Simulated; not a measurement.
**BFH7NSi2: rigid torsion scan from a Python script**

Aim: a rigid torsion scan, for BFH7NSi2, run from a script. SMILES: B[SiH2][SiH](N)F.

Program: the Python package of the program. Level of theory: Hartree-Fock/def2-SVP. These are calculated values, not measurements.

## 1. The structure

Bond lengths: B1–Si2 1.942 Å, Si2–Si3 2.210 Å, Si3–N4 1.768 Å, Si3–F5 1.711 Å, B1–H6 1.115 Å, B1–H7 1.223 Å, Si2–H8 1.429 Å, Si2–H9 1.471 Å, Si3–H10 1.438 Å, N4–H11 0.981 Å, N4–H12 1.068 Å. Angles (14 of 18 angles, heavy atoms first): B1–Si2–Si3 107.8°, Si2–Si3–N4 112.3°, Si2–Si3–F5 109.7°, N4–Si3–F5 106.2°, B1–Si2–H8 111.4°, B1–Si2–H9 108.6°, Si3–Si2–H8 108.6°, Si3–Si2–H9 110.2°, Si2–B1–H6 124.0°, Si2–B1–H7 116.9°, Si2–Si3–H10 111.2°, N4–Si3–H10 109.7°, F5–Si3–H10 107.6°, Si3–N4–H11 112.9°.

No structure file is read: the coordinates are typed or built in the script.

## 2. The code

torsion_bfh7nsi2.py

```python
'''Energy of BFH7NSi2 as one group turns about a bond.'''

import dft
from ase import Atoms

atoms = Atoms(['B', 'Si', 'Si', 'N', 'F', 'H', 'H', 'H', 'H', 'H', 'H', 'H'], positions=[
    [-0.9711, 1.1656, 1.4371],
    [-0.8251, 0.9503, -0.4875],
    [0.832, -0.4576, -0.8846],
    [0.5901, -2.0182, -0.0906],
    [2.2913, 0.1763, -0.2548],
    [-0.2986, 0.6662, 2.173],
    [-1.8356, 1.9286, 1.8436],
    [-2.0255, 0.4099, -1.0439],
    [-0.531, 2.2616, -1.0864],
    [1.0188, -0.6557, -2.2962],
    [1.3361, -2.6396, -0.2339],
    [0.4957, -1.8426, 0.9582],
])

# start the scan from a relaxed geometry
first = (
    dft.Crystal.molecule_from_ase(atoms).calculation()
    .basis(gaussian='def2-SVP')
    .functional('hf')
    .relax(force_tolerance=0.02, max_steps=80)
)
atoms.positions = first.run(threads=1, pin='off').report['positions_ang']

start = atoms.get_dihedral(1, 2, 3, 10)
energies = {}
for turn in range(0, 360, 40):
    turned = atoms.copy()
    turned.set_dihedral(1, 2, 3, 10, start + turn, indices=[3, 10, 11])
    calculation = (
        dft.Crystal.molecule_from_ase(turned).calculation()
        .basis(gaussian='def2-SVP')
        .functional('hf')
    )
    energies[round((start + turn) % 360)] = calculation.run(threads=1, pin='off').report['free_energy_ev']
floor = min(energies.values())
print('dihedral Si1-Si2-N3-H10 (deg)   E - E(min) (eV)')
for angle, e in sorted(energies.items()):
    print(f'{angle:8d} {(e - floor):14.3f}  ' + '#' * int(30 * (e - floor) / max(max(energies.values()) - floor, 1e-9)))
```

## 3. The calls as engine input

The engine receives this input (first run):

```yaml
crystal:
  periodic: [false, false, false]
  atoms:
    - { symbol: B, position_ang: [-0.9711, 1.1656, 1.4371] }
    - { symbol: Si, position_ang: [-0.8251, 0.9503, -0.4875] }
    - { symbol: Si, position_ang: [0.832, -0.4576, -0.8846] }
    - { symbol: "N", position_ang: [0.5901, -2.0182, -0.0906] }
    - { symbol: F, position_ang: [2.2913, 0.1763, -0.2548] }
    - { symbol: H, position_ang: [-0.2986, 0.6662, 2.173] }
    - { symbol: H, position_ang: [-1.8356, 1.9286, 1.8436] }
    - { symbol: H, position_ang: [-2.0255, 0.4099, -1.0439] }
    - { symbol: H, position_ang: [-0.531, 2.2616, -1.0864] }
    - { symbol: H, position_ang: [1.0188, -0.6557, -2.2962] }
    - { symbol: H, position_ang: [1.3361, -2.6396, -0.2339] }
    - { symbol: H, position_ang: [0.4957, -1.8426, 0.9582] }
basis:
  gaussian:
    orbitals: def2-SVP
hamiltonian:
  xc: hf
relax:
  f_tol: 0.02
  max_steps: 80
```

## 4. Running it

Command:

```console
> python torsion_bfh7nsi2.py
```

The program printed:

```text
dihedral Si1-Si2-N3-H10 (deg)   E - E(min) (eV)
       7          0.070  #######
      47          0.212  #######################
      87          0.270  ##############################
     127          0.116  ############
     167          0.000
     207          0.115  ############
     247          0.269  #############################
     287          0.213  #######################
     327          0.069  #######
```

Wall time 2.2 min (1 thread of Arm Neoverse V2, shared host); peak memory 0.31 GiB.

## 5. The relaxation of run 0, step by step

Step by step:

| step | energy from step 1 (eV) | largest force component (eV/Å) |
| --- | --- | --- |
| 1 | 0.0000 | 3.0866 |
| 2 | -0.6241 | 1.3626 |
| 3 | -0.6903 | 1.1524 |
| 4 | -0.8020 | 0.4138 |
| 5 | -0.8212 | 0.1135 |
| 6 | -0.8296 | 0.1028 |
| 7 | -0.8223 | 0.5838 |
| 8 | -0.8353 | 0.0448 |
| 9 | -0.8377 | 0.1590 |
| 10 | -0.8393 | 0.1193 |
| 11 | -0.8431 | 0.0264 |
| 12 | -0.8416 | 0.3281 |
| 13 | -0.8453 | 0.0253 |
| 14 | -0.8466 | 0.0924 |
| 15 | -0.8449 | 0.1866 |
| 16 | -0.8476 | 0.0206 |
| 17 | -0.8486 | 0.0386 |
| 18 | -0.8490 | 0.1059 |
| 19 | -0.8497 | 0.0707 |
| 20 | -0.8507 | 0.0179 |
| 21 | -0.8513 | 0.0980 |
| 22 | -0.8420 | 0.4064 |
| 23 | -0.8523 | 0.0356 |
| 24 | -0.8534 | 0.0810 |
| 25 | -0.8539 | 0.0941 |
| 26 | -0.8548 | 0.0950 |
| 27 | -0.8560 | 0.1106 |
| 28 | -0.8569 | 0.1598 |
| 29 | -0.8468 | 0.3847 |
| 30 | -0.8582 | 0.1659 |
| 31 | -0.8608 | 0.1124 |
| 32 | -0.8628 | 0.1019 |
| 33 | -0.8648 | 0.1418 |
| 34 | -0.8660 | 0.1330 |
| 35 | -0.8693 | 0.1069 |
| 36 | -0.8691 | 0.1617 |
| 37 | -0.8697 | 0.1628 |
| 38 | -0.8730 | 0.1045 |
| 39 | -0.8737 | 0.1184 |
| 40 | -0.8742 | 0.1139 |
| 41 | -0.8750 | 0.0896 |
| 42 | -0.8752 | 0.0682 |
| 43 | -0.8756 | 0.0597 |
| 44 | -0.8755 | 0.0665 |
| 45 | -0.8756 | 0.0593 |
| 46 | -0.8759 | 0.0252 |
| 47 | -0.8759 | 0.0250 |
| 48 | -0.8759 | 0.0193 |

Step 1 is the start. Steps 7, 12, 15, 22, 29, 36, 44 were tried and not accepted.

Before: Bond lengths: B1–Si2 1.942 Å, Si2–Si3 2.210 Å, Si3–N4 1.768 Å, Si3–F5 1.711 Å, B1–H6 1.115 Å, B1–H7 1.223 Å, Si2–H8 1.429 Å, Si2–H9 1.471 Å, Si3–H10 1.438 Å, N4–H11 0.981 Å, N4–H12 1.068 Å. Angles (14 of 18 angles, heavy atoms first): B1–Si2–Si3 107.8°, Si2–Si3–N4 112.3°, Si2–Si3–F5 109.7°, N4–Si3–F5 106.2°, B1–Si2–H8 111.4°, B1–Si2–H9 108.6°, Si3–Si2–H8 108.6°, Si3–Si2–H9 110.2°, Si2–B1–H6 124.0°, Si2–B1–H7 116.9°, Si2–Si3–H10 111.2°, N4–Si3–H10 109.7°, F5–Si3–H10 107.6°, Si3–N4–H11 112.9°.

After: Bond lengths: B1–Si2 2.035 Å, Si2–Si3 2.372 Å, Si3–N4 1.705 Å, Si3–F5 1.632 Å, B1–H6 1.199 Å, B1–H7 1.199 Å, Si2–H8 1.488 Å, Si2–H9 1.487 Å, Si3–H10 1.475 Å, N4–H11 1.002 Å, N4–H12 1.001 Å. Angles (14 of 18 angles, heavy atoms first): B1–Si2–Si3 105.0°, Si2–Si3–N4 111.8°, Si2–Si3–F5 104.1°, N4–Si3–F5 112.7°, B1–Si2–H8 113.0°, B1–Si2–H9 113.0°, Si3–Si2–H8 108.6°, Si3–Si2–H9 109.0°, Si2–B1–H6 121.3°, Si2–B1–H7 120.7°, Si2–Si3–H10 115.2°, N4–Si3–H10 108.4°, F5–Si3–H10 104.6°, Si3–N4–H11 122.3°.

Run 0 is this relaxation; the runs after it count from 1.

## 6. Run by run

From the records of these 9 runs:

| run | turn (°) | energy from run 1 (eV) | SCF cycles | CPU time (s) |
| --- | --- | --- | --- | --- |
| 1 | 0 | 0.0000 | 13 | 1.2 |
| 2 | 40 | 0.1152 | 13 | 1.3 |
| 3 | 80 | 0.2689 | 13 | 1.3 |
| 4 | 120 | 0.2132 | 13 | 1.3 |
| 5 | 160 | 0.0694 | 13 | 1.3 |
| 6 | 200 | 0.0702 | 13 | 1.3 |
| 7 | 240 | 0.2116 | 13 | 1.3 |
| 8 | 280 | 0.2699 | 13 | 1.3 |
| 9 | 320 | 0.1155 | 13 | 1.3 |

## 7. Outcome

```
              quantity     value
         runs compared         9
       range of energy  0.270 eV
lowest point, turn (°)         0
```

What this shows: The lowest point is at 167° and the highest at 87°, 0.270 eV (26.1 kJ/mol) above it, with the rest of the molecule held. Run 0: After 40 moves the largest shift is 1.879 Å, of atom 7 (H). So large a move can change the bonding: the results belong to the relaxed structure. The scan is rigid and the energies are electronic, in a modest basis. With rigid groups the curve can differ much from the relaxed path, the start wasn't checked as a minimum of this torsion, and equivalent turns needn't return to the same energy.
